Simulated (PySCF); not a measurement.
# quartet CaI: levels of theory compared

Wanted: a comparison of 6 runs (U-r2SCAN/def2-TZVPP, UB2PLYP/def2-TZVPP, UBHLYP/def2-TZVPP, UM06-L/def2-TZVPP, UTPSS/def2-TZVPP, UCCSD(T)/def2-TZVPP) of quartet CaI. 

Program for the calculation: PySCF 2.14.0.

7 further runs of the same task are left out: 7 set aside as unsound or not needed.

## 1. The structure to begin with

CaI has 2 atoms, charge 0, and is taken as a quartet. SMILES of the parent species: `[Ca][I]`. Geometry: relaxed at PBE0-D4/def2-TZVP. That shape belongs to the parent species and isn't relaxed for this state.

Bond lengths: Ca1–I2 2.825 Å.

## 2. The energy at U-r2SCAN/def2-TZVPP (core potential) (run 1)

input.py

```python
from pyscf import gto, dft

mol = gto.M(
    atom=[
    ('Ca', (-0.000000, -0.000000, 0.051180)),
    ('I', (0.000000, 0.000000, 2.876020)),
],
    spin=3,
    basis='def2-tzvpp',
    verbose=3,
    max_memory=1860,
    ecp={'I': 'def2-svp'},
    charge=0,
)

myscf = dft.UKS(mol, xc='r2scan')
myscf.grids.level = 5
myscf.conv_tol = 1e-10
myscf.kernel()
if not myscf.converged:
    myscf = myscf.newton().run(myscf.mo_coeff, myscf.mo_occ)

etot = myscf.e_tot
print('Final energy', etot)
```

On the command line:

```console
OMP_NUM_THREADS=1 python input.py
```

Log:

```text
WARN: HOMO -0.471088260335214 >= LUMO -1.08669399897478

WARN: HOMO 0.0237329857630921 >= LUMO -0.294218146500492

WARN: HOMO -0.0945017400686609 >= LUMO -0.206842463352774

WARN: HOMO -0.0339743706004301 >= LUMO -0.214383944105981

WARN: HOMO -0.0707113005873504 >= LUMO -0.3105138301068

WARN: HOMO -0.0713274659943059 >= LUMO -0.278878309550023

WARN: HOMO -0.073111167947921 >= LUMO -0.268079382117457

WARN: HOMO -0.07264018335593 >= LUMO -0.268330279055683

WARN: HOMO -0.0726025491511618 >= LUMO -0.268730864446818

WARN: HOMO -0.0724359626457702 >= LUMO -0.268488862219177

WARN: HOMO -0.0724551090180008 >= LUMO -0.268499497204493

WARN: HOMO -0.0724517652934518 >= LUMO -0.268491391666602

WARN: HOMO -0.0724487204743387 >= LUMO -0.268477474882111

WARN: HOMO -0.0724472825341832 >= LUMO -0.268472393466821

WARN: HOMO -0.0724469284655377 >= LUMO -0.268470994384071

WARN: HOMO -0.0724468645517682 >= LUMO -0.268470707980069

WARN: HOMO -0.0724468810148499 >= LUMO -0.268470741423274

WARN: HOMO -0.0724464155379201 >= LUMO -0.268469835298754

converged SCF energy = -975.240891742826  <S^2> = 3.7552929  2S+1 = 4.0026456
Final energy -975.2408917428261
```

It took 23 s on 1 thread of Intel Xeon Platinum 8488C (Sapphire Rapids), shared host; peak memory 0.45 GiB.

## 3. A single-point energy at UB2PLYP/def2-TZVPP (core potential) (run 2)

calc.py

```python
from pyscf import gto, dft, mp

mol = gto.Mole()
mol.atom = '''
Ca     0.000000     0.000000     0.051180
I      0.000000     0.000000     2.876020
'''
mol.max_memory = 1860
mol.basis = 'def2-tzvpp'
mol.ecp = {'I': 'def2-svp'}
mol.verbose = 4
mol.spin = 3
mol.build()

mf = dft.UKS(mol, xc='0.53*HF + 0.47*B88, 0.73*LYP')
mf.grids.level = 5
mf.conv_tol = 1e-10
mf.kernel()
if not mf.converged:
    mf = mf.newton().run(mf.mo_coeff, mf.mo_occ)

pt = mp.MP2(mf, frozen=9).run()
e_tot = mf.e_tot + 0.27 * pt.e_corr
print('PT2 part  %.8f' % (0.27 * pt.e_corr))
print(f'total energy: {e_tot:.8f} hartree')
```

On the command line:

```console
OMP_NUM_THREADS=1 python calc.py
```

Log:

```text
PySCF version 2.14.0

[... 71 lines left out ...]
WARN: HOMO -0.0796183566874614 >= LUMO -0.121175745007422
[... 29 lines left out ...]
WARN: HOMO -0.10662457127174 >= LUMO -0.1922421929509
[... 29 lines left out ...]
WARN: HOMO -0.106862792072429 >= LUMO -0.204625907711531
[... 29 lines left out ...]
WARN: HOMO -0.106844856158464 >= LUMO -0.204667006275471
[... 29 lines left out ...]
WARN: HOMO -0.106843496059644 >= LUMO -0.204665301997139
[... 5 lines left out ...]
WARN: HOMO -0.106843579322064 >= LUMO -0.204665436900612

Extra cycle  E= -974.638306896627  delta_E= -1.82e-12  |g|= 5.54e-07  |ddm|= 4.78e-06
converged SCF energy = -974.638306896627  <S^2> = 3.7547462  2S+1 = 4.0023724

******** <class 'pyscf.mp.ump2.UMP2'> ********
nocc = (np.int64(15), np.int64(12)), nmo = (77, 77)
frozen orbitals 9
E(UMP2) = -975.397473261212  E_corr = -0.759166364585045
E(SCS-UMP2) = -975.317775447245  E_corr = -0.679468550617758
E_corr(same-spin) = -0.267151254097264
E_corr(oppo-spin) = -0.492015110487781
PT2 part  -0.20497492
total energy: -974.84328182 hartree
```

Wall time 17 s (1 thread of Intel Xeon Platinum 8488C (Sapphire Rapids), shared host); peak memory 0.41 GiB.

Run 3 isn't shown in full; the table further down has it.

## 4. A single-point energy at UM06-L/def2-TZVPP (core potential) (run 4)

start.xyz

```xyz
2
CaI
Ca     0.000000     0.000000     0.051180
I      0.000000     0.000000     2.876020
```

calc.py

```python
from pyscf import gto, dft

mol = gto.M(
    atom='start.xyz',
    basis='def2-tzvpp',
    max_memory=1860,
    ecp={'I': 'def2-svp'},
    verbose=4,
    spin=3,
)

mf = dft.UKS(mol)
mf.xc = 'm06-l'
mf.grids.level = 5
mf.conv_tol = 1e-10
mf.kernel()
if not mf.converged:
    mf = mf.newton().run(mf.mo_coeff, mf.mo_occ)

etot = mf.e_tot
print(f'total energy: {etot:.8f} hartree')
```

On the command line:

```console
OMP_NUM_THREADS=1 python calc.py
```

Log:

```text
PySCF version 2.14.0

[... 50 lines left out ...]
[... the frontier-level lines of each cycle are left out ...]
[... 23 lines left out ...]
[... 23 lines left out ...]
[... 23 lines left out ...]
[... 23 lines left out ...]
[... 1 line left out ...]
cycle= 17 E= -975.299660722617  delta_E= -5.37e-10  |g|= 1.58e-05  |ddm|= 5.59e-05


cycle= 18 E= -975.299660722672  delta_E= -5.48e-11  |g|= 9.86e-06  |ddm|= 3.51e-05


Extra cycle  E= -975.299660722461  delta_E= 2.11e-10  |g|= 2.09e-05  |ddm|= 4.17e-05
converged SCF energy = -975.299660722461  <S^2> = 3.7547258  2S+1 = 4.0023622
total energy: -975.29966072 hartree
```

Wall time 23 s (1 thread of Intel Xeon Platinum 8488C (Sapphire Rapids), shared host); peak memory 0.45 GiB.

Run 5 isn't shown in full; the table further down has it.

## 5. A single-point energy at UCCSD(T)/def2-TZVPP (core potential) (run 6)

input.xyz

```xyz
2

Ca     0.000000     0.000000     0.051180
I      0.000000     0.000000     2.876020
```

job.py

```python
from pyscf import gto, cc

system = gto.M(
    atom='input.xyz',
    verbose=3,
    spin=3,
    basis='def2-tzvpp',
    ecp={'I': 'def2-svp'},
    max_memory=1860,
)

mf = system.UHF()
mf.conv_tol = 1e-10
mf.kernel()
if not mf.converged:
    mf = mf.newton().run(mf.mo_coeff, mf.mo_occ)

mycc = cc.CCSD(mf, frozen=9)
mycc.kernel()
e_t = mycc.ccsd_t()
etot = mycc.e_tot + e_t
print(f'total energy: {etot:.8f} hartree')
```

On the command line:

```console
OMP_NUM_THREADS=1 python job.py
```

Log:

```text
WARN: HOMO -0.287237883148621 >= LUMO -1.10972075003356

WARN: HOMO -0.012961127403052 >= LUMO -0.032230806265507

WARN: HOMO -0.0983415679934802 >= LUMO -0.125999385861689

converged SCF energy = -973.339492724152  <S^2> = 3.7596203  2S+1 = 4.0048073
E(UCCSD) = -973.9865062033853  E_corr = -0.6470134792329967
UCCSD(T) correction = -0.0111471456426874
total energy: -973.99765335 hartree
```

Wall time 1.9 min (1 thread of Intel Xeon Platinum 8488C (Sapphire Rapids), shared host); peak memory 1.6 GiB.

## 6. The series

```csv
run,level,frozen core orbitals,integration grid,energy (Eh),dipole moment (D) of the reference,HOMO energy (eV),⟨S²⟩,wall time
1,U-r2SCAN/def2-TZVPP (core potential),–,5,-975.240892,1.55,-1.97,3.755,23 s
2,UB2PLYP/def2-TZVPP (core potential),9,5,-974.843282,3.49,-2.91,3.755,17 s
3,UBHLYP/def2-TZVPP (core potential),–,5,-975.126032,3.21,-2.85,3.754,18 s
4,UM06-L/def2-TZVPP (core potential),–,5,-975.299661,2.81,-1.90,3.755,23 s
5,UTPSS/def2-TZVPP (core potential),–,5,-975.069881,1.46,-1.89,3.753,26 s
6,UCCSD(T)/def2-TZVPP (core potential),9,–,-973.997653,4.76,-3.87,3.760,1.9 min
```

## 7. Results

```
                                                         quantity          value
                                              run 6: total energy  -973.99765 Eh
                      run 6: dipole moment (Hartree–Fock density)         4.76 D
run 6: HOMO energy (Hartree–Fock orbitals) (highest over α and β)       -3.87 eV
 run 6: LUMO energy (Hartree–Fock orbitals) (lowest over α and β)       -3.22 eV
               run 6: correlation energy (9 core orbitals frozen)     -658.2 mEh
                                            run 6: (T) correction     -11.15 mEh
                         run 6: ⟨S²⟩ of the reference determinant          3.760
                                             run 6: T1 diagnostic          0.013
```

What this shows: Over runs 1, 2, 3, 4, 5 the dipole moment (its size) runs from 1.46 D (UTPSS/def2-TZVPP) to 3.49 D (UB2PLYP/def2-TZVPP). A double hybrid's value is that of its SCF part. Totals of different functionals can't be ranked against each other. All runs together took 3.7 min, the longest 1.9 min.
